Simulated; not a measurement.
# Cs2Li: one candidate of a structure search, part 3 of 3

Aim: relax a trial structure of Cs2Li and see where it ends.

DFT PBE, scalar-relativistic, plane waves, PAW. Earlier steps stand in the parts before.

## (7) Changing settings: dispersion d3bjatm

input.yaml reads:

```yaml
crystal:
  lattice:
    - [0.0, 5.0714670422, 5.0714670422]
    - [5.0714670422, 0.0, 5.0714670422]
    - [5.0714670422, 5.0714670422, 0.0]
  atoms:
    - { symbol: Cs, position: [0.25, 0.25, 0.25] }
    - { symbol: Cs, position: [0.75, 0.75, 0.75] }
    - { symbol: Li, position: [0.0, 0.0, 0.0] }
basis:
  ecutwfc: 420
kpoints:
  mp_grid: { grid: [8, 8, 8] }
hamiltonian:
  xc: pbe
  dispersion: d3bjatm
scf:
  occupations: { method: gaussian, width: 0.1 }
output:
  forces: true
  eigenvalues: true
  stress: true
```

The run is started by

```console
> dft run input.yaml --threads 1 --pin off --max-ram 2048MiB --backend cpu --events-out ev --progress --plain --runs-dir out
```

Output (excerpt; [...] marks lines left out):

```text
Warning: RAYON_NUM_THREADS=1 ignored (pool sized by the plan → 1); use --threads N
[...]
Pseudopotentials: kind: paw
Pseudopotential: Cs, paw, valence charge 9, recommended cutoff 420 eV (normal), Cs.paw
Pseudopotential: Li, paw, valence charge 3, recommended cutoff 420 eV (normal), Li.paw
Functional definition: PBE
[...]
Crystal: 3 atoms, lattice volume = 260.874 Å³
[...]
  atom   3  Li    -0.00000000     0.00000000    -0.00000000
[...]
--- Stress (GPa, compression-positive) ---
       -0.153497       0.000000       0.000000
        0.000000      -0.153497       0.000000
        0.000000       0.000000      -0.153497
  P = ⅓ Tr σ = -0.1535 GPa (-1.535 kbar)
--- Band table (eV; the first three rows and the last of 29) ---
  k-point 0: bands = ["-45.9639", "-21.8078", "-21.7911", "-8.6694", "-8.6694", "-8.6694", "-8.5582", "-8.5582", "-8.5582", "-0.0089", "2.5102", "2.5102", "2.5102", "3.3989", "3.3989"]
[...]
```

It took 4.7 s on 1 thread of Arm Neoverse V2, shared host; peak memory 0.47 GiB.

```
    run     ending                                    energy change  pressure (GPa)  gap (eV)  force (eV/Å)  cycles   time
 step 6  converged                                                0             0.0      0.00          0.00       -   12 s
variant  converged  -87.4 meV/atom (offset of the dispersion model)            -0.2      0.00          0.00       7  4.7 s
```

Changing the dispersion term moves the energy by -87.4 meV/atom. The dispersion term adds attraction between atoms and pulls the pressure down.

## (8) Summary of results

This closing draws on all 3 parts. Changes of volume or cell count from the first structure of part 1.

```
                              quantity                                                                         value
symmetry at the end (tolerance 0.05 Å)                                                   space group Fm-3m (No. 225)
                     conventional cell  a = 10.143 Å, b = 10.143 Å, c = 10.143 Å, α = 90.00°, β = 90.00°, γ = 90.00°
                                volume                                                                 86.96 Å³/atom
              energy over the elements                                                                 +0.19 eV/atom
                       gap on the mesh                                                                  none (metal)
```

**Reading.** The space group Fm-3m (No. 225) is kept, and the volume per atom grows by 113.2 % from the first guess. With a positive formation energy it can't be a ground state. No finished test with a distortion of lower symmetry is shown, so the end may be a saddle point.
